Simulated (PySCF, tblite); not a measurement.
# C5H10B2Si: geometry, infrared bands and NMR shifts

Wanted: the infrared bands and NMR shifts of C5H10B2Si (`C=CB[SiH2]BC#CC`), by calculation.

The runs use tblite 0.8.0 and PySCF 2.14.0, with density-fitted response routines of our own; the level of theory stands in each step. All values are computed, except where a source is named. Atoms count from 0, in the outputs and in this text.

## Step 1: The starting structure

18 atoms, charge 0, multiplicity 1; geometry from: force field or distance geometry start.

Bonds of the start (Å): C0–C1 1.33, C1–B2 1.57, B2–Si3 1.95, Si3–B4 1.93, B4–C5 1.53, C5–C6 1.23, C6–C7 1.48, C0–H8 1.10, C0–H9 1.11, C1–H10 1.10, B2–H11 1.18, Si3–H12 1.47, Si3–H13 1.46, B4–H14 1.20, C7–H15 1.11, C7–H16 1.13, C7–H17 1.10.

## Step 2: Relaxing the molecule with GFN2-xTB

The job: settings as JSON, then the geometry in Å.

```
{"job": {"kind": "relax", "xc": "GFN2-xTB", "basis": "xTB"}, "charge": 0, "multiplicity": 1}
C     -3.838200    -1.171700    -0.857100
C     -3.722800    -0.134200    -0.038000
B     -2.354700     0.576800     0.253900
Si    -0.707000    -0.200300    -0.444700
B      0.715800     0.899200     0.246300
C      2.183900     0.595400    -0.073100
C      3.362000     0.350400    -0.324900
C      4.779300     0.072400    -0.624900
H     -2.976000    -1.578000    -1.398300
H     -4.852700    -1.614000    -0.984600
H     -4.646700     0.193400     0.467500
H     -2.357100     1.751300     0.386900
H     -0.654300    -1.591700     0.036100
H     -0.818400    -0.207400    -1.899600
H      0.445800     1.937600     0.784200
H      5.205200    -0.624500     0.120700
H      5.396500     1.008200    -0.520100
H      4.830500    -0.256600    -1.671400
```

The run is started by

```console
$ OMP_NUM_THREADS=1 python probes_run.py task.json out
```

The driver reads the jobs from task.json and runs them one after another.

The log of the run:

```text
step      E/eV     max force
  0    -539.55800    1.986
  1    -539.71796    1.395
  2    -539.81196    2.975
  3    -539.88181    1.377
  4    -539.91801    0.516
  5    -539.94706    0.336
  6    -539.97316    0.367
  7    -539.98093    0.208
  8    -539.98942    0.220
  9    -539.99711    0.300
 10    -540.00637    0.304
 11    -540.01270    0.227
 12    -540.01690    0.163
 13    -540.02048    0.168
 14    -540.02439    0.196
 15    -540.02786    0.134
 16    -540.03021    0.097
 17    -540.03192    0.115
 18    -540.03389    0.162
 19    -540.03622    0.168
 20    -540.03840    0.136
 21    -540.04015    0.122
 22    -540.04177    0.108
 23    -540.04344    0.120
 24    -540.04493    0.100
 25    -540.04593    0.067
 26    -540.04654    0.064
 27    -540.04707    0.076
 28    -540.04763    0.081
 29    -540.04810    0.058
 30    -540.04845    0.040
 31    -540.04874    0.045
 32    -540.04902    0.046
 33    -540.04928    0.040
 34    -540.04954    0.044
 35    -540.04983    0.047
 36    -540.05015    0.060
 37    -540.05047    0.049
 38    -540.05072    0.047
 39    -540.05096    0.044
 40    -540.05128    0.058
 41    -540.05173    0.076
 42    -540.05223    0.067
 43    -540.05268    0.056
 44    -540.05311    0.050
 45    -540.05366    0.097
 46    -540.05443    0.125
 47    -540.05529    0.104
 48    -540.05598    0.056
 49    -540.05656    0.053
 50    -540.05728    0.097
 51    -540.05826    0.124
 52    -540.05932    0.101
 53    -540.06014    0.055
 54    -540.06077    0.060
 55    -540.06148    0.100
 56    -540.06240    0.129
 57    -540.06329    0.099
 58    -540.06379    0.064
 59    -540.06426    0.044
 60    -540.06465    0.058
 61    -540.06540    0.068
 62    -540.06596    0.053
 63    -540.06644    0.044
 64    -540.06671    0.049
 65    -540.06698    0.050
 66    -540.06733    0.049
 67    -540.06782    0.065
 68    -540.06835    0.056
 69    -540.06883    0.047
 70    -540.06928    0.052
 71    -540.06980    0.083
 72    -540.07041    0.095
 73    -540.07095    0.073
 74    -540.07131    0.029
 75    -540.07151    0.028
 76    -540.07166    0.031
 77    -540.07182    0.035
 78    -540.07197    0.031
 79    -540.07211    0.026
 80    -540.07225    0.027
 81    -540.07245    0.036
 82    -540.07279    0.054
 83    -540.07324    0.056
 84    -540.07374    0.061
 85    -540.07415    0.047
 86    -540.07450    0.044
 87    -540.07481    0.041
 88    -540.07543    0.075
 89    -540.07614    0.095
 90    -540.07694    0.081
 91    -540.07769    0.068
 92    -540.07832    0.060
 93    -540.07879    0.054
 94    -540.07919    0.058
 95    -540.07959    0.050
 96    -540.08001    0.059
 97    -540.08051    0.074
 98    -540.08118    0.085
 99    -540.08208    0.085
100    -540.08317    0.094
101    -540.08418    0.100
102    -540.08518    0.071
103    -540.08565    0.046
104    -540.08598    0.046
105    -540.08646    0.093
106    -540.08683    0.145
107    -540.08736    0.077
108    -540.08792    0.069
109    -540.08832    0.059
110    -540.08879    0.069
111    -540.08937    0.083
112    -540.08991    0.075
113    -540.09061    0.078
114    -540.09115    0.076
115    -540.09169    0.074
116    -540.09304    0.078
117    -540.09448    0.080
118    -540.09614    0.184
119    -540.09463    0.311
120    -540.09877    0.129
121    -540.10026    0.098
122    -540.10173    0.097
123    -540.10336    0.186
124    -540.10389    0.192
125    -540.10528    0.072
126    -540.10591    0.066
127    -540.10673    0.078
128    -540.10820    0.098
129    -540.10949    0.073
130    -540.11042    0.075
131    -540.11186    0.086
132    -540.11321    0.098
133    -540.11314    0.189
134    -540.11534    0.098
135    -540.11614    0.076
136    -540.11730    0.056
137    -540.11792    0.116
138    -540.11856    0.102
139    -540.11932    0.126
140    -540.12008    0.064
141    -540.12106    0.093
142    -540.12130    0.171
143    -540.12329    0.127
144    -540.12450    0.168
145    -540.12690    0.157
146    -540.12837    0.137
147    -540.13104    0.133
148    -540.13203    0.125
149    -540.13349    0.189
150    -540.13458    0.093
151    -540.13603    0.106
152    -540.13754    0.099
153    -540.13917    0.162
154    -540.14131    0.169
155    -540.14422    0.142
156    -540.14765    0.212
157    -540.15099    0.183
158    -540.15364    0.197
159    -540.15503    0.175
160    -540.15702    0.272
161    -540.16008    0.329
162    -540.16273    0.095
163    -540.16593    0.238
164    -540.16961    0.424
165    -540.17238    0.208
166    -540.17448    0.132
167    -540.17488    0.193
168    -540.17727    0.207
169    -540.17853    0.114
170    -540.17993    0.105
171    -540.18140    0.125
172    -540.18309    0.093
173    -540.18589    0.095
174    -540.18787    0.131
175    -540.18967    0.082
176    -540.19027    0.136
177    -540.19126    0.074
178    -540.19178    0.076
179    -540.19253    0.058
180    -540.19308    0.057
181    -540.19338    0.103
182    -540.19373    0.086
183    -540.19414    0.075
184    -540.19454    0.071
185    -540.19505    0.072
186    -540.19562    0.061
187    -540.19615    0.058
188    -540.19655    0.102
189    -540.19692    0.073
190    -540.19721    0.064
191    -540.19741    0.039
192    -540.19763    0.038
193    -540.19788    0.035
194    -540.19809    0.031
195    -540.19826    0.034
196    -540.19840    0.023
197    -540.19850    0.019
198    -540.19857    0.016
199    -540.19864    0.017
200    -540.19872    0.023
201    -540.19883    0.028
202    -540.19897    0.029
203    -540.19910    0.028
204    -540.19921    0.029
205    -540.19931    0.030
206    -540.19944    0.031
207    -540.19961    0.030
208    -540.19983    0.031
209    -540.20010    0.034
210    -540.20038    0.038
211    -540.20068    0.028
212    -540.20098    0.037
213    -540.20126    0.040
214    -540.20157    0.051
215    -540.20184    0.066
216    -540.20218    0.052
217    -540.20261    0.057
218    -540.20320    0.055
219    -540.20387    0.056
220    -540.20446    0.159
221    -540.20447    0.081
222    -540.20513    0.056
223    -540.20533    0.042
224    -540.20556    0.065
225    -540.20581    0.029
226    -540.20594    0.056
227    -540.20608    0.047
228    -540.20618    0.049
229    -540.20638    0.039
230    -540.20664    0.038
231    -540.20692    0.036
232    -540.20716    0.053
233    -540.20734    0.046
234    -540.20750    0.034
235    -540.20763    0.036
236    -540.20773    0.025
237    -540.20778    0.015
238    -540.20781    0.019
239    -540.20785    0.023
240    -540.20788    0.024
241    -540.20792    0.020
242    -540.20795    0.014
243    -540.20797    0.010
```

Along the way: (not every step is listed)

| step | energy from step 0 (eV) | largest force (eV/Å) |
| --- | --- | --- |
| 0 | 0.0000 | 1.9862 |
| 1 | -0.1600 | 1.3949 |
| 2 | -0.2540 | 2.9753 |
| 3 | -0.3238 | 1.3771 |
| 4 | -0.3600 | 0.5162 |
| 5 | -0.3891 | 0.3359 |
| 6 | -0.4152 | 0.3673 |
| 7 | -0.4229 | 0.2077 |
| 8 | -0.4314 | 0.2203 |
| 31 | -0.4907 | 0.0455 |
| 54 | -0.5028 | 0.0604 |
| 77 | -0.5138 | 0.0346 |
| 100 | -0.5252 | 0.0938 |
| 123 | -0.5454 | 0.1860 |
| 146 | -0.5704 | 0.1374 |
| 169 | -0.6205 | 0.1144 |
| 192 | -0.6396 | 0.0379 |
| 215 | -0.6438 | 0.0663 |
| 238 | -0.6498 | 0.0189 |
| 239 | -0.6499 | 0.0230 |
| 240 | -0.6499 | 0.0241 |
| 241 | -0.6499 | 0.0204 |
| 242 | -0.6499 | 0.0136 |
| 243 | -0.6500 | 0.0097 |

Distances of close pairs at the start and the end, largest changes first:

| bond | before (Å) | after (Å) | change (Å) |
| --- | --- | --- | --- |
| B4–C5 | 1.533 | 1.487 | -0.046 |
| Si3–B4 | 1.926 | 1.971 | +0.045 |
| C7–H16 | 1.126 | 1.091 | -0.035 |
| C0–H9 | 1.114 | 1.080 | -0.034 |
| C6–C7 | 1.475 | 1.444 | -0.031 |
| C1–B2 | 1.569 | 1.540 | -0.030 |
| B4–H14 | 1.200 | 1.175 | -0.025 |
| Si3–H13 | 1.459 | 1.482 | +0.023 |

The next job starts from the end point, and lists it.

## Step 3: Harmonic vibrations with GFN2-xTB

The job: settings as JSON, then the geometry in Å.

```
{"job": {"kind": "ir", "xc": "GFN2-xTB", "basis": "xTB"}, "charge": 0, "multiplicity": 1}
C     -3.094181    -0.615355     0.814072
C     -2.987836     0.514584     0.112907
B     -1.820205     0.878868    -0.822107
Si    -0.869736    -0.479584    -1.867624
B      0.454133    -1.201942    -0.598029
C      1.733604    -0.481110    -0.367695
C      2.775203     0.115316    -0.197560
C      4.015830     0.825313     0.004679
H     -2.343937    -1.388321     0.750648
H     -3.902522    -0.803461     1.504735
H     -3.775337     1.250626     0.259763
H     -1.454216     1.995830    -0.819307
H     -1.745191    -1.542384    -2.416811
H     -0.236151     0.058349    -3.094711
H      0.234722    -2.162701     0.041916
H      4.614664     0.348388     0.781492
H      3.807502     1.854861     0.297998
H      4.584896     0.839041    -0.925542
```

The log of the run:

```text
mode    cm-1     km/mol
  1      -2.3      0.36
  2      13.0      0.21
  3      39.7      0.06
  4      78.9      0.65
  5      87.0      1.25
  6     122.2      5.59
  7     175.0      3.33
  8     188.9      1.47
  9     248.3      6.00
 10     334.2      2.15
 11     347.6      3.30
 12     364.0      0.10
 13     441.1     41.05
 14     486.2     15.09
 15     532.0      6.55
 16     546.6     38.41
 17     634.1     23.14
 18     651.7     26.48
 19     670.4      3.80
 20     693.1     23.52
 21     804.4     20.89
 22     869.3    299.01
 23     904.4      7.35
 24     919.0     13.70
 25     980.2     34.58
 26     986.0     63.11
 27     999.7     15.22
 28    1026.2     18.06
 29    1029.7      7.90
 30    1121.2     47.57
 31    1232.9      8.29
 32    1290.0      0.86
 33    1383.2      3.37
 34    1417.7      2.37
 35    1447.9      7.82
 36    1451.2      6.40
 37    1629.6      4.73
 38    2099.3    504.92
 39    2114.6    288.79
 40    2278.0    241.37
 41    2592.0    125.41
 42    2597.3    133.16
 43    2991.2     30.14
 44    2992.3     55.81
 45    2993.7     18.91
 46    3001.8     30.26
 47    3074.0     31.08
 48    3096.5     68.90
```

Which atoms move in the most intense modes:

| cm⁻¹ | km/mol | atoms |
| --- | --- | --- |
| 869 | 299.0 | H12 48 %, H13 47 % |
| 986 | 63.1 | H14 53 %, B4 19 % |
| 2099 | 504.9 | H12 55 %, H13 42 % |
| 2115 | 288.8 | H13 55 %, H12 42 % |
| 2278 | 241.4 | C6 52 %, C5 46 % |
| 2592 | 125.4 | H14 92 % |
| 2597 | 133.2 | H11 92 % |
| 3096 | 68.9 | H8 71 %, H9 19 % |

## Step 4: Nuclear shieldings: PBE0/pcSseg-1

The job, as its differences from that of step 3:

```diff
@@ -1,2 +1,2 @@
-{"job": {"kind": "ir", "xc": "GFN2-xTB", "basis": "xTB"}, "charge": 0, "multiplicity": 1}
+{"job": {"kind": "nmr", "xc": "PBE0", "basis": "pcSseg-1"}, "charge": 0, "multiplicity": 1}
 C     -3.094181    -0.615355     0.814072
```

With the program's defaults for keys left out, this is: GIAO PBE0/pcSseg-1 NMR shielding, non-relativistic, gas phase.

The log of the run:

```text
coarse grid: 15432 points
cycle   1  E = -535.0379321836  dE =  6.941e-01  |g| = 4.257e-01  |ddm| = 3.979e+00
cycle   2  E = -535.0117203470  dE =  2.621e-02  |g| = 5.360e-01  |ddm| = 9.709e-01
cycle   3  E = -535.0824066279  dE = -7.069e-02  |g| = 1.789e-01  |ddm| = 5.723e-01
cycle   4  E = -535.0902907295  dE = -7.884e-03  |g| = 4.194e-02  |ddm| = 1.571e-01
cycle   5  E = -535.0907435126  dE = -4.528e-04  |g| = 1.568e-02  |ddm| = 5.843e-02
cycle   6  E = -535.0908060749  dE = -6.256e-05  |g| = 4.932e-03  |ddm| = 1.610e-02
cycle   7  E = -535.0908129459  dE = -6.871e-06  |g| = 1.226e-03  |ddm| = 5.315e-03
final grid: 144104 points
cycle   8  E = -535.1365104663  dE = -3.476e-05  |g| = 7.009e-03  |ddm| = 3.215e-02
cycle   9  E = -535.1365077874  dE =  2.679e-06  |g| = 7.715e-03  |ddm| = 1.419e-02
cycle  10  E = -535.1365237641  dE = -1.598e-05  |g| = 1.444e-03  |ddm| = 7.396e-03
cycle  11  E = -535.1365243192  dE = -5.551e-07  |g| = 4.253e-04  |ddm| = 1.441e-03
cycle  12  E = -535.1365243598  dE = -4.064e-08  |g| = 1.359e-04  |ddm| = 3.887e-04
cycle  13  E = -535.1365243643  dE = -4.443e-09  |g| = 5.352e-05  |ddm| = 1.487e-04
cycle  14  E = -535.1365243650  dE = -7.642e-10  |g| = 1.122e-05  |ddm| = 5.093e-05
converged SCF energy = -535.1365243650

GIAO shielding tensors (ppm)
atom      isotropic    diamagn.    paramagn.     s11        s22        s33       span
  0 C       39.124     256.512    -217.388    -68.466     21.155    164.685    233.151
  1 C       27.231     258.993    -231.762    -98.204      9.529    170.367    268.571
  2 B        2.902     198.146    -195.245    -97.624    -22.563    128.892    226.515
  3 Si     428.894     882.454    -453.560    393.374    429.474    463.832     70.458
  4 B       14.026     199.187    -185.161   -103.921      4.171    141.827    245.748
  5 C       81.326     256.033    -174.707    -18.136     -7.254    269.368    287.504
  6 C        0.351     277.071    -276.720    -29.566      9.507     21.111     50.676
  7 C      176.639     252.599     -75.960    171.040    172.684    186.194     15.153
  8 H       25.716      34.347      -8.631     22.368     25.686     29.093      6.725
  9 H       24.963      28.040      -3.077     22.065     25.729     27.095      5.030
 10 H       23.788      29.011      -5.223     20.471     24.247     26.646      6.175
 11 H       22.496      32.290      -9.793     13.107     25.909     28.473     15.366
 12 H       27.725      29.771      -2.047     24.375     26.767     32.032      7.657
 13 H       27.625      29.747      -2.122     24.455     26.743     31.675      7.220
 14 H       22.969      31.702      -8.733     15.519     25.914     27.474     11.955
 15 H       29.054      27.008       2.046     24.271     27.259     35.632     11.361
 16 H       28.985      31.353      -2.368     24.741     27.463     34.751     10.010
 17 H       28.907      26.106       2.801     24.834     27.248     34.638      9.804
```

It took 59 s on 1 thread of Arm Neoverse N1, shared host; peak memory 0.85 GiB.

The references, computed at this level on geometries of the same kind, shield at (ppm): ¹H TMS 31.72, ¹³C TMS 186.9, ²⁹Si TMS 349.2, ¹¹B BF3·OEt2 100.1. Their shielding less the atom's gives the shift. The references are single molecules in the gas phase. Atoms listed in one row are averaged.

| atoms | environment | σ (ppm) | δ (ppm) | δ scaled to CDCl3 |
| --- | --- | --- | --- | --- |
| C6 | alkyne carbon | 0.4 | 186.6 | 180.2 |
| C1 | alkene CH | 27.2 | 159.7 | 153.9 |
| C0 | terminal =CH2 carbon | 39.1 | 147.8 | 142.3 |
| C5 | alkyne carbon | 81.3 | 105.6 | 101.1 |
| C7 | propargylic methyl carbon | 176.6 | 10.3 | 8.1 |
| H11 | hydrogen on a boron bonded to C, Si | 22.50 | 9.22 | – |
| H14 | hydrogen on a boron bonded to C, Si | 22.97 | 8.75 | – |
| H10 | hydrogen on an alkene CH | 23.79 | 7.93 | 7.58 |
| H9 | hydrogen on a terminal =CH2 carbon | 24.96 | 6.75 | 6.47 |
| H8 | hydrogen on a terminal =CH2 carbon | 25.72 | 6.00 | 5.76 |
| H12, H13 | hydrogen on a silicon bonded to 2 B | 27.67 | 4.04 | – |
| H15, H16, H17 | hydrogen on a propargylic methyl carbon | 28.98 | 2.74 | 2.68 |
| B2 | boron bonded to C, Si, H | 2.9 | 97.2 | – |
| B4 | boron bonded to C, Si, H | 14.0 | 86.0 | – |
| Si3 | silicon bonded to 2 B, 2 H | 428.9 | -79.7 | – |

The scaled column applies a straight-line fit of computed shieldings to shifts measured in CDCl3 (root-mean-square error 0.16 ppm for H, 1.9 ppm for C).

Charges from the same density, by scheme (e):

| atoms | Mulliken | IAO | Hirshfeld | ESP fit |
| --- | --- | --- | --- | --- |
| C0 | -0.15 | -0.24 | -0.06 | -0.29 |
| C1 | -0.39 | -0.25 | -0.11 | -0.32 |
| B2 | 0.05 | -0.09 | 0.08 | 0.41 |
| Si3 | 0.22 | 0.43 | 0.17 | -0.11 |
| B4 | -0.02 | -0.14 | 0.07 | 0.53 |
| C5 | -0.17 | -0.16 | -0.14 | -0.64 |
| C6 | -0.24 | 0.03 | 0.00 | 0.36 |
| C7 | -0.17 | -0.44 | -0.09 | -0.57 |

Mayer bond orders: C0–C1 1.92, C1–B2 1.03, B2–Si3 0.94, Si3–B4 0.92, B4–C5 1.17, C5–C6 2.46, C6–C7 1.19.

## Step 5: What came out

| quantity | value |
| --- | --- |
| strongest single infrared mode (GFN2-xTB) | 2099 cm⁻¹, 505 km/mol |
| zero-point energy (GFN2-xTB) | 80.0 kcal/mol |
| ¹³C shifts against TMS (PBE0/pcSseg-1) | 186.6, 159.7, 147.8, 105.6, 10.3 ppm |
| ¹H shifts against TMS (PBE0/pcSseg-1, means over atoms taken as alike) | 9.22, 8.75, 7.93, 6.75, 6.00, 4.04, 2.74 ppm |
| ¹¹B shifts against BF3·OEt2 (PBE0/pcSseg-1) | 97.2, 86.0 ppm |
| ²⁹Si shifts against TMS (PBE0/pcSseg-1) | -79.7 ppm |

In words: The optimisation took 243 steps and gained 0.650 eV; among the close pairs (by a distance rule), B4–C5 changed most, from 1.533 to 1.487 Å. The lowest mode is slightly imaginary (2i cm⁻¹), a soft motion within the noise of the Hessian, so the minimum is not strictly shown. The strongest single mode, at 2099 cm⁻¹, moves mainly H12 and H13. Unscaled tight-binding wavenumbers are off by several per cent, some by more. Its intensities can rank the bands wrongly. At PBE0/pcSseg-1: The widest tensor belongs to C5: span 288 ppm, with a paramagnetic part of -175 ppm.
